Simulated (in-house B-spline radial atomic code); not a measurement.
# Fl⁷⁹⁺: excited configurations in jj coupling

Aim: the energies of several excited configurations of Fl⁷⁹⁺ above a reference configuration, each from its own self-consistent run.

Program: in-house B-spline radial atomic code version 1. Level of theory: Dirac-Hartree-Fock, average of configuration, Fermi nucleus, basis-set limit. These are calculated values, not measurements, unless marked.

**1. The system**

* element: flerovium (Z = 114)
* charge: +79
* electrons: 35
* configuration: 1s2 2s2 2p6 3s2 3p6 3d10 4s2 4p-2 4p+3
* Hamiltonian: Dirac-Coulomb
* nucleus: Fermi, rms radius 6.104 fm

In configurations, a minus sign after the shell means j = l − 1/2 and a plus sign j = l + 1/2; the count of electrons follows.

The configuration is taken from the isoelectronic series, and need not be the lowest at this charge.

Settings of the run:

```ini
Z = 114
electrons = 35.0
configuration = 1s2 2s2 2p6 3s2 3p6 3d10 4s2 4p-2 4p+3
hamiltonian = dirac
method = hf
spin_polarised = False
nucleus = fermi
rms_radius = 6.103572572549927
mass_number = 290
atomic_mass = 290.191875
speed_of_light = 137.035999084
```

The reference is known from an earlier run: -43557.815132 hartree in all. Up to eight levels, counted from the top:

```
orbital  occupation  energy (eV)  <r> (bohr)
  3s1/2           2     -16674.5      0.1019
  3p1/2           2     -16184.0     0.09394
  3p3/2           4     -13134.5      0.1168
  3d3/2           4     -12394.5     0.09944
  3d5/2           6     -11879.7      0.1056
  4s1/2           2     -8020.29      0.2056
  4p1/2           2     -7782.20      0.1997
  4p3/2           3     -6721.32      0.2323
```

**2. Configuration 1s2 2s2 2p6 3s2 3p6 3d10 4s2 4p+4 6p+1**

Changes to the settings of step 1:

```diff
@@ -2,3 +2,3 @@
 electrons = 35.0
-configuration = 1s2 2s2 2p6 3s2 3p6 3d10 4s2 4p-2 4p+3
+configuration = 1s2 2s2 2p6 3s2 3p6 3d10 4s2 4p+4 6p+1
 hamiltonian = dirac
```

Main fields of the result record, rounded:

```text
status: converged
iterations: 8
energy [hartree]: {"total": -43334.3325374, "kinetic": 65495.419089, "nuclear": -114414.668391, "coulomb": 6050.05349135, "exact_exchange": -465.136726989}
breit [hartree]: {"gaunt": 88.1937, "retardation": -8.496977, "frequency_dependence": -2.833483}
qed [hartree]: {"uehling": -35.31846, "wichmann_kroll": 2.249835}
recoil [hartree]: 0.04257213
orbitals [hartree, bohr; first row names the columns]:
  - ["name", "occ", "eps", "<r>"]
  - ["1s1/2", 2.0, -7638.5129, 0.0094833]
  - ["2s1/2", 2.0, -1741.3011, 0.03879]
  - ["2p1/2", 2.0, -1702.7335, 0.02993]
  - ["2p3/2", 4.0, -1259.8082, 0.043574]
  - ["3s1/2", 2.0, -616.54227, 0.10181]
  - ["3p1/2", 2.0, -598.14401, 0.093965]
  - ["3p3/2", 4.0, -486.34402, 0.11652]
  - ["3d3/2", 4.0, -459.12472, 0.099261]
  - ["3d5/2", 6.0, -440.27693, 0.10539]
  - ["4s1/2", 2.0, -296.89698, 0.20514]
  - ["4p3/2", 4.0, -249.15398, 0.23153]
  - ["6p3/2", 1.0, -101.76887, 0.57775]
sum_r [bohr^k]: {"-1": 1004.71, "1": 4.13192, "2": 0.9608121}
energy_minus_base [hartree]: 223.482595
```

Wall time 0.96 s (1 thread, shared host).

energy_minus_base is the energy less that of the reference run.

**3. 1s2 2s2 2p6 3s2 3p-1 3p+4 3d10 4s2 4p-2 4p+3 5s1**

Changes to the settings of step 2:

```diff
@@ -2,3 +2,3 @@
 electrons = 35.0
-configuration = 1s2 2s2 2p6 3s2 3p6 3d10 4s2 4p+4 6p+1
+configuration = 1s2 2s2 2p6 3s2 3p-1 3p+4 3d10 4s2 4p-2 4p+3 5s1
 hamiltonian = dirac
```

Result record:

```text
status: converged
iterations: 8
energy [hartree]: {"total": -43136.3974948, "kinetic": 65216.3973944, "nuclear": -113889.699711, "coulomb": 5987.23410189, "exact_exchange": -450.329279785}
breit [hartree]: {"gaunt": 87.13517, "retardation": -8.378841, "frequency_dependence": -2.782218}
qed [hartree]: {"uehling": -35.36619, "wichmann_kroll": 2.251063}
recoil [hartree]: 0.04284683
orbitals [hartree, bohr; first row names the columns]:
  - ["name", "occ", "eps", "<r>"]
  - ["1s1/2", 2.0, -7643.0854, 0.0094823]
  - ["2s1/2", 2.0, -1744.4536, 0.038769]
  - ["2p1/2", 2.0, -1705.8925, 0.029936]
  - ["2p3/2", 4.0, -1262.7029, 0.043548]
  - ["3s1/2", 2.0, -617.23031, 0.10167]
  - ["3p1/2", 1.0, -600.42311, 0.093898]
  - ["3p3/2", 4.0, -487.04717, 0.11639]
  - ["3d3/2", 4.0, -459.93152, 0.098998]
  - ["3d5/2", 6.0, -441.43773, 0.10506]
  - ["4s1/2", 2.0, -297.08041, 0.20458]
  - ["4p1/2", 2.0, -288.19788, 0.19847]
  - ["4p3/2", 3.0, -248.93002, 0.23109]
  - ["5s1/2", 1.0, -173.04669, 0.34708]
sum_r [bohr^k]: {"-1": 1000.107, "1": 3.966174, "2": 0.7384657}
energy_minus_base [hartree]: 421.417638
```

Run time: 1.1 s. Hardware: 1 thread, shared host.

**4. Run with 1s2 2s2 2p6 3s2 3p6 3d-3 3d+6 4s2 4p-1 4p+4 4d-1**

Changes to the settings of step 3:

```diff
@@ -2,3 +2,3 @@
 electrons = 35.0
-configuration = 1s2 2s2 2p6 3s2 3p-1 3p+4 3d10 4s2 4p-2 4p+3 5s1
+configuration = 1s2 2s2 2p6 3s2 3p6 3d-3 3d+6 4s2 4p-1 4p+4 4d-1
 hamiltonian = dirac
```

Result record:

```text
status: converged
iterations: 8
energy [hartree]: {"total": -43299.8139387, "kinetic": 65601.019579, "nuclear": -114484.705777, "coulomb": 6039.41737069, "exact_exchange": -455.545111599}
breit [hartree]: {"gaunt": 88.20325, "retardation": -8.494403, "frequency_dependence": -2.793735}
qed [hartree]: {"uehling": -35.40331, "wichmann_kroll": 2.256165}
recoil [hartree]: 0.04220962
orbitals [hartree, bohr; first row names the columns]:
  - ["name", "occ", "eps", "<r>"]
  - ["1s1/2", 2.0, -7638.7014, 0.009484]
  - ["2s1/2", 2.0, -1742.2891, 0.038788]
  - ["2p1/2", 2.0, -1703.7339, 0.029922]
  - ["2p3/2", 4.0, -1260.843, 0.043566]
  - ["3s1/2", 2.0, -616.43293, 0.10168]
  - ["3p1/2", 2.0, -597.93865, 0.093811]
  - ["3p3/2", 4.0, -486.03186, 0.11633]
  - ["3d3/2", 3.0, -459.41277, 0.098976]
  - ["3d5/2", 6.0, -440.35524, 0.10512]
  - ["4s1/2", 2.0, -296.25353, 0.20497]
  - ["4p1/2", 1.0, -288.05416, 0.19881]
  - ["4p3/2", 4.0, -248.19059, 0.23149]
  - ["4d3/2", 1.0, -236.55729, 0.21808]
sum_r [bohr^k]: {"-1": 1005.326, "1": 3.867394, "2": 0.6736084}
energy_minus_base [hartree]: 258.001194
```

It took 0.92 s on 1 thread, shared host.

**5. Configuration 1s2 2s2 2p6 3s2 3p6 3d10 4s1 4p-1 4p+4 4d-1**

Changes to the settings of step 4:

```diff
@@ -2,3 +2,3 @@
 electrons = 35.0
-configuration = 1s2 2s2 2p6 3s2 3p6 3d-3 3d+6 4s2 4p-1 4p+4 4d-1
+configuration = 1s2 2s2 2p6 3s2 3p6 3d10 4s1 4p-1 4p+4 4d-1
 hamiltonian = dirac
```

Result record:

```text
status: converged
iterations: 8
energy [hartree]: {"total": -43459.6510389, "kinetic": 65630.9906935, "nuclear": -114775.864788, "coulomb": 6147.44688251, "exact_exchange": -462.223827221}
breit [hartree]: {"gaunt": 88.62934, "retardation": -8.528045, "frequency_dependence": -2.797906}
qed [hartree]: {"uehling": -35.16886, "wichmann_kroll": 2.242712}
recoil [hartree]: 0.04201916
orbitals [hartree, bohr; first row names the columns]:
  - ["name", "occ", "eps", "<r>"]
  - ["1s1/2", 2.0, -7634.4973, 0.0094836]
  - ["2s1/2", 2.0, -1737.5984, 0.038801]
  - ["2p1/2", 2.0, -1699.3401, 0.029931]
  - ["2p3/2", 4.0, -1256.2281, 0.043586]
  - ["3s1/2", 2.0, -613.43573, 0.10197]
  - ["3p1/2", 2.0, -595.36573, 0.094013]
  - ["3p3/2", 4.0, -483.47726, 0.11664]
  - ["3d3/2", 4.0, -456.32394, 0.099374]
  - ["3d5/2", 6.0, -437.33452, 0.10552]
  - ["4s1/2", 1.0, -295.36067, 0.20548]
  - ["4p1/2", 1.0, -286.6492, 0.19945]
  - ["4p3/2", 4.0, -247.05265, 0.23238]
  - ["4d3/2", 1.0, -235.60851, 0.21883]
sum_r [bohr^k]: {"-1": 1007.872, "1": 3.773187, "2": 0.6417623}
energy_minus_base [hartree]: 98.1640936
```

Wall time 0.68 s (1 thread, shared host).

**6. Configuration 1s2 2s2 2p6 3s2 3p6 3d-3 3d+6 4s2 4p-1 4p+4 5s1**

Changes to the settings of step 5:

```diff
@@ -2,3 +2,3 @@
 electrons = 35.0
-configuration = 1s2 2s2 2p6 3s2 3p6 3d10 4s1 4p-1 4p+4 4d-1
+configuration = 1s2 2s2 2p6 3s2 3p6 3d-3 3d+6 4s2 4p-1 4p+4 5s1
 hamiltonian = dirac
```

Result record:

```text
status: converged
iterations: 8
energy [hartree]: {"total": -43236.4260817, "kinetic": 65595.6492077, "nuclear": -114363.194728, "coulomb": 5985.39728808, "exact_exchange": -454.277849912}
breit [hartree]: {"gaunt": 88.13412, "retardation": -8.482929, "frequency_dependence": -2.791826}
qed [hartree]: {"uehling": -35.50789, "wichmann_kroll": 2.262142}
recoil [hartree]: 0.04225908
orbitals [hartree, bohr; first row names the columns]:
  - ["name", "occ", "eps", "<r>"]
  - ["1s1/2", 2.0, -7640.4962, 0.0094841]
  - ["2s1/2", 2.0, -1744.2949, 0.038784]
  - ["2p1/2", 2.0, -1705.6223, 0.02992]
  - ["2p3/2", 4.0, -1262.8235, 0.043562]
  - ["3s1/2", 2.0, -618.09655, 0.10163]
  - ["3p1/2", 2.0, -599.56168, 0.093771]
  - ["3p3/2", 4.0, -487.57385, 0.11625]
  - ["3d3/2", 3.0, -460.93285, 0.098951]
  - ["3d5/2", 6.0, -441.97571, 0.10503]
  - ["4s1/2", 2.0, -297.30276, 0.20461]
  - ["4p1/2", 1.0, -288.82028, 0.19845]
  - ["4p3/2", 4.0, -249.08788, 0.23111]
  - ["5s1/2", 1.0, -173.1439, 0.34684]
sum_r [bohr^k]: {"-1": 1004.264, "1": 3.99246, "2": 0.7525362}
energy_minus_base [hartree]: 321.389051
```

It took 0.73 s on 1 thread, shared host.

**7. Configuration 1s2 2s2 2p6 3s2 3p6 3d10 4s2 4p-1 4p+4**

Changes to the settings of step 6:

```diff
@@ -2,3 +2,3 @@
 electrons = 35.0
-configuration = 1s2 2s2 2p6 3s2 3p6 3d-3 3d+6 4s2 4p-1 4p+4 5s1
+configuration = 1s2 2s2 2p6 3s2 3p6 3d10 4s2 4p-1 4p+4
 hamiltonian = dirac
```

Result record:

```text
status: converged
iterations: 8
energy [hartree]: {"total": -43519.0528533, "kinetic": 65832.0164722, "nuclear": -115042.971974, "coulomb": 6160.39846942, "exact_exchange": -468.495820889}
breit [hartree]: {"gaunt": 88.84546, "retardation": -8.552561, "frequency_dependence": -2.790835}
qed [hartree]: {"uehling": -35.38887, "wichmann_kroll": 2.255265}
recoil [hartree]: 0.04217356
orbitals [hartree, bohr; first row names the columns]:
  - ["name", "occ", "eps", "<r>"]
  - ["1s1/2", 2.0, -7633.6833, 0.0094839]
  - ["2s1/2", 2.0, -1737.4432, 0.038799]
  - ["2p1/2", 2.0, -1698.9097, 0.029934]
  - ["2p3/2", 4.0, -1256.0331, 0.043588]
  - ["3s1/2", 2.0, -613.40774, 0.10189]
  - ["3p1/2", 2.0, -595.14845, 0.094017]
  - ["3p3/2", 4.0, -483.32214, 0.11666]
  - ["3d3/2", 4.0, -456.02662, 0.099391]
  - ["3d5/2", 6.0, -437.17227, 0.10552]
  - ["4s1/2", 2.0, -295.00968, 0.20561]
  - ["4p1/2", 1.0, -286.52785, 0.19948]
  - ["4p3/2", 4.0, -247.2142, 0.23229]
sum_r [bohr^k]: {"-1": 1010.223, "1": 3.759815, "2": 0.634511}
energy_minus_base [hartree]: 38.7622792
```

Run time: 0.75 s. Hardware: 1 thread, shared host.

**8. All configurations in order**

| net move | configuration | energy above the reference (eV) | largest <r> (bohr) |
| --- | --- | --- | --- |
| 4p1/2 → 4p3/2 | 1s2 2s2 2p6 3s2 3p6 3d10 4s2 4p-1 4p+4 | 1054.78 | 0.232 |
| 4p1/2, 4s → 4d3/2, 4p3/2 | 1s2 2s2 2p6 3s2 3p6 3d10 4s1 4p-1 4p+4 4d-1 | 2671.18 | 0.232 |
| 2×4p1/2 → 4p3/2, 6p3/2 | 1s2 2s2 2p6 3s2 3p6 3d10 4s2 4p+4 6p+1 | 6081.27 | 0.578 |
| 3d3/2, 4p1/2 → 4d3/2, 4p3/2 | 1s2 2s2 2p6 3s2 3p6 3d-3 3d+6 4s2 4p-1 4p+4 4d-1 | 7020.57 | 0.231 |
| 3d3/2, 4p1/2 → 4p3/2, 5s | 1s2 2s2 2p6 3s2 3p6 3d-3 3d+6 4s2 4p-1 4p+4 5s1 | 8745.44 | 0.347 |
| 3p1/2 → 5s | 1s2 2s2 2p6 3s2 3p-1 3p+4 3d10 4s2 4p-2 4p+3 5s1 | 11467.4 | 0.347 |

The energies run from 1054.78 eV (4p1/2 → 4p3/2) to 11467.4 eV (3p1/2 → 5s). Koopmans' estimate of the ionisation threshold is 6721.32 eV; 3 configurations exceed it by over 2 % and could autoionise. Two partly filled shells share a symmetry and can mix in the average, which may lower the energy, for: 3d3/2, 4p1/2 → 4d3/2, 4p3/2. These are averages over configurations, without correlation, not spectroscopic levels.
